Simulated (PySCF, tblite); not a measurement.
**C₅H₉BN₂O: geometry, infrared bands and NMR shifts**

Wanted: the infrared bands and NMR shifts of C₅H₉BN₂O (`CC#CCN(BN)C=O`), by calculation.

Programs: tblite 0.8.0 and PySCF 2.14.0, with density-fitted response routines of our own. Each step states its level of theory. These are calculated values for one molecule in the gas phase, unless marked as measured. Atoms count from 0, in the outputs and in this text.

### 1 The starting structure

18 atoms, charge 0, multiplicity 1; geometry from: force field or distance geometry start.

Bonds of the start (Å): C0–C1 1.48, C1–C2 1.19, C2–C3 1.48, C3–N4 1.48, N4–B5 1.54, B5–N6 1.53, N4–C7 1.43, C7–O8 1.27, C0–H9 1.11, C0–H10 1.10, C0–H11 1.11, C3–H12 1.09, C3–H13 1.12, B5–H14 1.19, N6–H15 1.05, N6–H16 1.04, C7–H17 1.08.

### 2 Optimising the geometry with GFN2-xTB

What the job is given:

```
{"job": {"kind": "relax", "xc": "GFN2-xTB", "basis": "xTB"}, "charge": 0, "multiplicity": 1}
C      3.439300     0.009600     0.567200
C      2.096200    -0.286200     0.029300
C      1.014100    -0.543500    -0.392700
C     -0.331000    -0.833800    -0.931900
N     -1.357500    -0.450600     0.057300
B     -1.919400     0.980400     0.062800
N     -1.427500     2.025900    -0.938200
C     -1.769200    -1.348100     1.089400
O     -1.276600    -2.511800     1.174300
H      3.632400    -0.636800     1.449000
H      4.189500    -0.175600    -0.218400
H      3.467800     1.073900     0.879400
H     -0.476900    -0.306200    -1.876600
H     -0.393000    -1.928600    -1.146400
H     -2.682000     1.311200     0.911700
H     -1.886100     2.930000    -0.671000
H     -1.804800     1.751900    -1.865600
H     -2.523900    -1.055400     1.808700
```

Launch:

```console
> OMP_NUM_THREADS=1 python probes_run.py task.json out
```

This one command runs all jobs of the session in turn.

What it wrote:

```text
step      E/eV     max force
  0    -718.15712    4.559
  1    -718.45858    4.633
  2    -718.72128    3.076
  3    -718.81566    2.908
  4    -718.96128    1.216
  5    -719.06619    0.885
  6    -719.12637    0.947
  7    -719.21949    0.709
  8    -719.26147    0.618
  9    -719.29351    0.436
 10    -719.30976    0.456
 11    -719.32996    0.444
 12    -719.35306    0.443
 13    -719.37554    0.361
 14    -719.39046    0.337
 15    -719.39988    0.290
 16    -719.40943    0.283
 17    -719.41792    0.256
 18    -719.42539    0.252
 19    -719.43084    0.180
 20    -719.43644    0.214
 21    -719.44099    0.209
 22    -719.44422    0.137
 23    -719.44606    0.098
 24    -719.44776    0.115
 25    -719.44932    0.107
 26    -719.45096    0.089
 27    -719.45232    0.089
 28    -719.45377    0.118
 29    -719.45524    0.120
 30    -719.45670    0.089
 31    -719.45801    0.089
 32    -719.45922    0.087
 33    -719.46039    0.087
 34    -719.46170    0.100
 35    -719.46330    0.096
 36    -719.46497    0.093
 37    -719.46619    0.075
 38    -719.46700    0.067
 39    -719.46776    0.088
 40    -719.46882    0.094
 41    -719.47051    0.091
 42    -719.47152    0.060
 43    -719.47212    0.059
 44    -719.47277    0.064
 45    -719.47374    0.083
 46    -719.47492    0.101
 47    -719.47602    0.107
 48    -719.47697    0.099
 49    -719.47816    0.097
 50    -719.48002    0.121
 51    -719.48234    0.161
 52    -719.48438    0.102
 53    -719.48556    0.094
 54    -719.48654    0.095
 55    -719.48769    0.079
 56    -719.48894    0.057
 57    -719.48963    0.057
 58    -719.49010    0.057
 59    -719.49060    0.055
 60    -719.49132    0.065
 61    -719.49183    0.070
 62    -719.49223    0.058
 63    -719.49257    0.043
 64    -719.49300    0.043
 65    -719.49342    0.050
 66    -719.49388    0.063
 67    -719.49435    0.056
 68    -719.49477    0.043
 69    -719.49510    0.041
 70    -719.49541    0.050
 71    -719.49578    0.069
 72    -719.49627    0.071
 73    -719.49683    0.050
 74    -719.49735    0.054
 75    -719.49777    0.052
 76    -719.49816    0.061
 77    -719.49868    0.063
 78    -719.49943    0.068
 79    -719.50050    0.097
 80    -719.50186    0.103
 81    -719.50351    0.110
 82    -719.50560    0.151
 83    -719.50775    0.245
 84    -719.51054    0.177
 85    -719.51316    0.170
 86    -719.51598    0.191
 87    -719.51739    0.130
 88    -719.51868    0.093
 89    -719.52062    0.126
 90    -719.52190    0.125
 91    -719.52347    0.086
 92    -719.52450    0.085
 93    -719.52585    0.087
 94    -719.52719    0.081
 95    -719.52845    0.084
 96    -719.52935    0.078
 97    -719.52995    0.170
 98    -719.53065    0.085
 99    -719.53126    0.054
100    -719.53172    0.057
101    -719.53196    0.046
102    -719.53215    0.038
103    -719.53242    0.043
104    -719.53270    0.092
105    -719.53306    0.064
106    -719.53353    0.050
107    -719.53385    0.039
108    -719.53416    0.032
109    -719.53439    0.039
110    -719.53453    0.036
111    -719.53460    0.026
112    -719.53465    0.018
113    -719.53470    0.016
114    -719.53475    0.018
115    -719.53481    0.019
116    -719.53486    0.017
117    -719.53491    0.019
118    -719.53495    0.023
119    -719.53500    0.021
120    -719.53503    0.013
121    -719.53505    0.013
122    -719.53507    0.012
123    -719.53508    0.012
124    -719.53510    0.009
```

Step by step: (not every step is listed)

| step | energy from step 0 (eV) | largest force (eV/Å) |
| --- | --- | --- |
| 0 | 0.0000 | 4.5589 |
| 1 | -0.3015 | 4.6328 |
| 2 | -0.5642 | 3.0760 |
| 3 | -0.6585 | 2.9077 |
| 4 | -0.8042 | 1.2157 |
| 5 | -0.9091 | 0.8849 |
| 6 | -0.9692 | 0.9466 |
| 7 | -1.0624 | 0.7092 |
| 8 | -1.1044 | 0.6180 |
| 19 | -1.2737 | 0.1801 |
| 30 | -1.2996 | 0.0893 |
| 41 | -1.3134 | 0.0909 |
| 52 | -1.3273 | 0.1022 |
| 63 | -1.3355 | 0.0435 |
| 74 | -1.3402 | 0.0544 |
| 85 | -1.3560 | 0.1702 |
| 96 | -1.3722 | 0.0784 |
| 107 | -1.3767 | 0.0387 |
| 118 | -1.3778 | 0.0230 |
| 119 | -1.3779 | 0.0213 |
| 120 | -1.3779 | 0.0127 |
| 121 | -1.3779 | 0.0125 |
| 122 | -1.3780 | 0.0124 |
| 123 | -1.3780 | 0.0124 |
| 124 | -1.3780 | 0.0094 |

Distances of close pairs at the start and the end, largest changes first:

| bond | before (Å) | after (Å) | change (Å) |
| --- | --- | --- | --- |
| B5–N6 | 1.529 | 1.384 | -0.145 |
| N4–B5 | 1.537 | 1.443 | -0.095 |
| N4–C7 | 1.428 | 1.356 | -0.073 |
| C7–O8 | 1.267 | 1.208 | -0.058 |
| N6–H15 | 1.048 | 1.004 | -0.044 |
| N6–H16 | 1.038 | 1.006 | -0.032 |
| C0–C1 | 1.477 | 1.447 | -0.030 |
| C2–C3 | 1.478 | 1.452 | -0.026 |

The end geometry stands in the next job.

### 3 Vibrational analysis with GFN2-xTB

What the job is given:

```
{"job": {"kind": "ir", "xc": "GFN2-xTB", "basis": "xTB"}, "charge": 0, "multiplicity": 1}
C      3.287353     0.384693     0.282956
C      1.974325    -0.111133    -0.067504
C      0.895396    -0.536733    -0.372008
C     -0.416969    -1.045988    -0.728040
N     -1.479930    -0.518045     0.128496
B     -1.791795     0.889414     0.181070
N     -1.037885     1.801612    -0.535906
C     -2.172877    -1.438854     0.842609
O     -1.989075    -2.632930     0.828443
H      3.669964    -0.154097     1.149078
H      3.972856     0.241148    -0.552010
H      3.237153     1.447026     0.521398
H     -0.636528    -0.797379    -1.773893
H     -0.424052    -2.136694    -0.613590
H     -2.703467     1.245643     0.821256
H     -1.221005     2.788930    -0.528415
H     -0.213672     1.554663    -1.057329
H     -2.958552    -0.974960     1.461732
```

What it wrote:

```text
mode    cm-1     km/mol
  1     -18.0      0.04
  2      42.3      3.16
  3      84.6      0.02
  4     106.5      0.09
  5     203.4      3.57
  6     212.9      4.83
  7     220.0      4.62
  8     275.0      3.61
  9     297.0      7.40
 10     305.4      5.83
 11     341.6      5.11
 12     415.8      4.86
 13     492.8      1.68
 14     549.1     17.70
 15     576.6    226.78
 16     638.1     23.78
 17     777.6      8.56
 18     802.7     37.63
 19     840.9     14.03
 20     911.7     13.22
 21     932.4     12.37
 22     960.0     21.96
 23    1025.7      9.24
 24    1030.7     18.28
 25    1072.7     15.09
 26    1162.6     52.33
 27    1201.9     69.77
 28    1229.2     70.12
 29    1299.0     68.73
 30    1306.7     14.48
 31    1370.9    184.18
 32    1390.6      3.29
 33    1407.9    243.08
 34    1425.4     29.53
 35    1454.8      4.66
 36    1457.3      5.83
 37    1533.7    202.07
 38    1745.5    658.44
 39    2411.9      6.91
 40    2644.0    142.86
 41    2814.5    155.58
 42    2900.3     36.58
 43    2929.1     11.43
 44    3002.0     24.92
 45    3005.0     22.70
 46    3013.0     25.61
 47    3495.8      5.85
 48    3546.0      1.89
```

The strongest bands and the atoms that carry them (share of the mass-weighted mode):

```
cm⁻¹  km/mol                        atoms
 577   226.8   H16 58 %, N6 19 %, B5 11 %
1229    70.1    N4 33 %, C3 13 %, B5 12 %
1371   184.2            B5 35 %, H17 34 %
1408   243.1   H17 46 %, B5 16 %, N4 15 %
1534   202.1  H16 38 %, H15 35 %, N6 19 %
1746   658.4             C7 62 %, O8 35 %
2644   142.9                     H14 92 %
2814   155.6                     H17 94 %
```

### 4 Nuclear shieldings: PBE0/pcSseg-1

Settings changed since step 3:

```diff
@@ -1,2 +1,2 @@
-{"job": {"kind": "ir", "xc": "GFN2-xTB", "basis": "xTB"}, "charge": 0, "multiplicity": 1}
+{"job": {"kind": "nmr", "xc": "PBE0", "basis": "pcSseg-1"}, "charge": 0, "multiplicity": 1}
 C      3.287353     0.384693     0.282956
```

Level: GIAO PBE0/pcSseg-1 NMR shielding, non-relativistic, gas phase.

What it wrote:

```text
coarse grid: 15312 points
cycle   1  E = -404.8152754334  dE =  1.444e+00  |g| = 8.787e-01  |ddm| = 4.253e+00
cycle   2  E = -404.3897955378  dE =  4.255e-01  |g| = 1.719e+00  |ddm| = 2.367e+00
cycle   3  E = -404.9606997273  dE = -5.709e-01  |g| = 2.431e-01  |ddm| = 1.837e+00
cycle   4  E = -404.9726486742  dE = -1.195e-02  |g| = 8.564e-02  |ddm| = 2.924e-01
cycle   5  E = -404.9739119408  dE = -1.263e-03  |g| = 3.442e-02  |ddm| = 8.368e-02
cycle   6  E = -404.9741437009  dE = -2.318e-04  |g| = 1.375e-02  |ddm| = 3.281e-02
cycle   7  E = -404.9741878688  dE = -4.417e-05  |g| = 3.390e-03  |ddm| = 1.103e-02
cycle   8  E = -404.9741903158  dE = -2.447e-06  |g| = 6.558e-04  |ddm| = 3.207e-03
final grid: 148792 points
cycle   9  E = -405.0327178617  dE = -3.252e-05  |g| = 1.277e-02  |ddm| = 4.784e-02
cycle  10  E = -405.0326448440  dE =  7.302e-05  |g| = 2.342e-02  |ddm| = 2.819e-02
cycle  11  E = -405.0327494239  dE = -1.046e-04  |g| = 2.941e-03  |ddm| = 1.971e-02
cycle  12  E = -405.0327511653  dE = -1.741e-06  |g| = 4.580e-04  |ddm| = 2.366e-03
cycle  13  E = -405.0327512009  dE = -3.560e-08  |g| = 2.409e-04  |ddm| = 4.870e-04
cycle  14  E = -405.0327512128  dE = -1.193e-08  |g| = 9.815e-05  |ddm| = 2.389e-04
cycle  15  E = -405.0327512150  dE = -2.175e-09  |g| = 2.015e-05  |ddm| = 7.966e-05
cycle  16  E = -405.0327512150  dE = -8.833e-11  |g| = 5.884e-06  |ddm| = 1.901e-05
converged SCF energy = -405.0327512150

GIAO shielding tensors (ppm)
atom      isotropic    diamagn.    paramagn.     s11        s22        s33       span
  0 C      182.387     254.038     -71.651    174.773    175.351    197.035     22.262
  1 C       99.682     268.806    -169.124     18.061     21.068    259.916    241.855
  2 C      103.204     266.913    -163.709     14.099     20.493    275.019    260.920
  3 C      157.516     252.537     -95.021    132.339    165.602    174.606     42.267
  4 N       92.062     331.821    -239.759     -5.374    100.841    180.720    186.095
  5 B       73.421     197.488    -124.067     41.864     67.257    111.141     69.277
  6 N      175.332     321.024    -145.692    101.390    200.956    223.650    122.259
  7 C       16.587     242.480    -225.893    -78.592     43.037     85.317    163.910
  8 O     -118.406     401.263    -519.669   -464.999   -231.485    341.267    806.265
  9 H       29.664      29.025       0.639     24.361     27.839     36.794     12.433
 10 H       29.710      27.608       2.102     24.592     27.741     36.797     12.204
 11 H       29.790      31.326      -1.536     24.323     28.665     36.380     12.057
 12 H       28.450      31.133      -2.683     24.025     27.033     34.293     10.267
 13 H       25.858      31.009      -5.151     20.390     25.595     31.589     11.199
 14 H       27.250      31.606      -4.356     25.306     27.399     29.044      3.738
 15 H       28.022      30.821      -2.799     22.938     24.922     36.205     13.267
 16 H       27.584      35.514      -7.930     20.563     27.502     34.688     14.126
 17 H       23.233      26.858      -3.625     19.323     24.361     26.015      6.692
```

Run time: 75 s. Hardware: 1 thread of Arm Neoverse N1, shared host; peak memory 0.86 GiB.

The references, computed at this level on geometries of the same kind, shield at (ppm): 1H TMS 31.72, 13C TMS 186.9, 15N NH3 267.7, 17O H2O 336.1, 11B BF3·OEt2 100.1. Their shielding less the atom's gives the shift. The references are single molecules in the gas phase, so shifts against H2O, NH3, PH3, H3PO4 or CFCl3 are not on the usual liquid scales and can be off by tens of ppm. Atoms listed in one row are averaged.

| atoms | environment | σ (ppm) | δ (ppm) | δ scaled to CDCl3 |
| --- | --- | --- | --- | --- |
| C7 | amide carbonyl carbon | 16.6 | 170.3 | 164.3 |
| C1 | alkyne carbon | 99.7 | 87.2 | 83.2 |
| C2 | alkyne carbon | 103.2 | 83.7 | 79.8 |
| C3 | propargylic sp3 CH2 bonded to N | 157.5 | 29.4 | 26.8 |
| C0 | propargylic methyl carbon | 182.4 | 4.5 | 2.5 |
| H17 | hydrogen on an amide carbonyl carbon | 23.23 | 8.48 | 8.10 |
| H12, H13 | hydrogen on a propargylic sp3 CH2 bonded to N | 27.15 | 4.56 | 4.41 |
| H14 | hydrogen on a boron bonded to 2 N | 27.25 | 4.47 | – |
| H15, H16 | hydrogen on a nitrogen bonded to B | 27.80 | 3.91 | – |
| H9, H10, H11 | hydrogen on a propargylic methyl carbon | 29.72 | 2.00 | 1.99 |
| N4 | amide-type nitrogen | 92.1 | 175.7 | – |
| N6 | nitrogen bonded to B, 2 H | 175.3 | 92.4 | – |
| B5 | boron bonded to 2 N, H | 73.4 | 26.6 | – |
| O8 | amide-type carbonyl oxygen | -118.4 | 454.5 | – |

The scaled column applies a straight-line fit of computed shieldings to shifts measured in CDCl3 (root-mean-square error 0.16 ppm for H, 1.9 ppm for C).

Charges from the same density, by scheme (e):

| atoms | Mulliken | IAO | Hirshfeld | ESP fit |
| --- | --- | --- | --- | --- |
| C0 | -0.18 | -0.44 | -0.10 | -0.53 |
| C1 | -0.27 | -0.04 | -0.05 | 0.08 |
| C2 | -0.12 | -0.09 | -0.07 | -0.16 |
| C3 | 0.03 | -0.18 | -0.01 | -0.24 |
| N4 | -0.62 | -0.25 | -0.09 | -0.06 |
| B5 | 0.38 | 0.16 | 0.14 | 0.22 |
| N6 | -0.46 | -0.55 | -0.24 | -0.79 |
| C7 | 0.43 | 0.32 | 0.14 | 0.40 |
| O8 | -0.43 | -0.47 | -0.27 | -0.50 |

Mayer bond orders: C0–C1 1.22, C1–C2 2.61, C2–C3 1.13, C3–N4 0.92, N4–B5 1.00, B5–N6 1.35, N4–C7 1.14, C7–O8 1.92.

Orbitals, density, ELF and potential are computed afterwards from the orbital file.

Frontier orbitals at PBE0/pcSseg-1, with the share of their density that lies nearest to each atom:

```
orbital  energy (eV)                                   lies on
   HOMO        -7.33  O8 38 %; C1, C2 about 18 % each; H17 7 %
   LUMO         0.26                 C7 32 %; O8 22 %; B5 20 %
```

ELF in a plane through or near 6 of the atoms.

Ten even steps from '0' (0.00) to '9' (0.99):
```
0000000000000000000000000000
0000000000000000000000000000
0000000000000000000000000000
0000000000000189810000000000
0000000000000499940000000000
0000000000000389820000000000
0000000000002671752341000000
0000002200001777844551000000
0000013301420013212310000000
0001576446786203797200000000
0005999681371747448410000000
0002898365773755666531000000
0000111025776335104651000000
0000000002432044048763000000
0000000000000010178873000000
0000000000000000146541000000
0000000000000000001000000000
0000000000000000000000000000
0000000000000000000000000000
0000000000000000000000000000
```
The map spans 13.2 Å across and 11.2 Å up, centred on the molecule. Atoms in the plane (x, y in Å): C1 (-1.9, -0.4), C2 (-0.8, -0.6), N4 (1.5, -0.3), N6 (0.7, 2.0), H10 (-4.0, -0.4), H15 (0.7, 3.0).

On the surface of density 0.002 e/bohr³ the electrostatic potential runs from -1.93 V near O8 to 1.71 V near H15.

### 5 Outcome

```
                                                              quantity                             value
                             strongest single infrared mode (GFN2-xTB)             1746 cm⁻¹, 658 km/mol
                                          zero-point energy (GFN2-xTB)                     87.0 kcal/mol
                                13C shifts against TMS (PBE0/pcSseg-1)  170.3, 87.2, 83.7, 29.4, 4.5 ppm
1H shifts against TMS (PBE0/pcSseg-1, means over atoms taken as alike)  8.48, 4.56, 4.47, 3.91, 2.00 ppm
                                15N shifts against NH3 (PBE0/pcSseg-1)                   175.7, 92.4 ppm
                           11B shifts against BF3·OEt2 (PBE0/pcSseg-1)                          26.6 ppm
                                17O shifts against H2O (PBE0/pcSseg-1)                         454.5 ppm
                                 surface potential, least and greatest                -1.93 V and 1.71 V
```

Relaxing lowered the energy by 1.378 eV in 124 steps; the close pair that moved most is B5–N6, from 1.529 to 1.384 Å. The lowest mode is slightly imaginary (18i cm⁻¹), a soft motion within the noise of the Hessian, so the minimum is not strictly shown. The strongest single mode, at 1746 cm⁻¹, moves mainly C7 and O8. Unscaled tight-binding wavenumbers are off by several per cent, some by more. Its intensities can rank the bands wrongly. At PBE0/pcSseg-1: The largest span, 806 ppm, is at O8, where the paramagnetic term is -520 ppm.
